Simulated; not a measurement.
# GaAs: the cost of one run

Computed with an electronic-structure code (DFT PBE+D3(BJ), scalar-relativistic, plane waves, PAW, unless a step's input says otherwise).

7 further runs of the same task are left out: 7 set aside as unsound or not needed.

**1. Starting point**

The structure is trigonal, space group P3m1 (No. 156). Conventional cell: a = 4.024 Å, b = 4.024 Å, c = 28.000 Å, α = 90.00°, β = 90.00°, γ = 120.00°. Ga (site symmetry 3m) is surrounded by 3 As at 2.40 Å. As (site symmetry 3m) is surrounded by 3 Ga at 2.40 Å.

As a file:

```
CELL_PARAMETERS angstrom
4.02415 0.00000 0.00000
-2.01208 3.48502 0.00000
0.00000 0.00000 28.00000
ATOMIC_POSITIONS crystal
Ga 0.33333 0.66667 0.51049
As 0.66667 0.33333 0.48951
```

This sheet was relaxed beforehand with the same method; its gap on the mesh is 1.23 eV.

**4. Plan of the scan**

Atoms count from 1 in the order of the input.

The upper layer of a bilayer is slid over the lower one; relaxed at each slide: nothing; the origin of the map has As4 above Ga1; the distance between the facing planes is held at 4.24 Å.

First coordinate, slide of the upper layer along the first cell vector, from As4 above Ga1: 9 values from 0.000 to 0.889, periodic. Second coordinate, slide of the upper layer along the second cell vector, from As4 above Ga1: 9 values from 0.000 to 0.889, periodic.

Nothing else is relaxed. Points are written as (first, second).

The two vectors of the plane (Å): (4.024, 0.000, 0.000); (-2.012, 3.485, 0.000).

(The set-up runs are not shown.)

**5. Grid point (4/9, 2/9) of the map's two axes**

Contents of input.yaml:

```yaml
crystal:
  lattice:
    - [4.0241507803, 0.0, 0.0]
    - [-2.0120753902, 3.4850168044, 0.0]
    - [0.0, 0.0, 18.6752061101]
  atoms:
    - { symbol: Ga, position: [0.3333333333, 0.6666666667, 0.2724255371] }
    - { symbol: As, position: [0.6666666667, 0.3333333333, 0.240961196] }
    - { symbol: Ga, position: [0.4444444444, 1.2222222222, 0.5309288718] }
    - { symbol: As, position: [0.7777777778, 0.8888888889, 0.4994645307] }
basis:
  ecutwfc: 420
kpoints:
  mp_grid: { grid: [9, 9, 1] }
hamiltonian:
  xc: pbe
  pseudopotentials: { kind: paw, paw: { folder: soft_1 } }
  dispersion: d3bj
scf:
  occupations: { method: gaussian, width: 0.05 }
output:
  forces: true
  eigenvalues: true
efield:
  axis: 3
  dipole_correction: true
  ramp_width: 0.04
```

The run is started by

```sh
dft run input.yaml --threads 1 --pin off --max-ram 3072MiB --backend cpu --events-out ev --progress --plain --runs-dir out
```

What time and memory should one allow on 1 thread of Intel Xeon Platinum 8488C (Sapphire Rapids), shared host?

About 18 s, with a peak of 0.56 GiB.
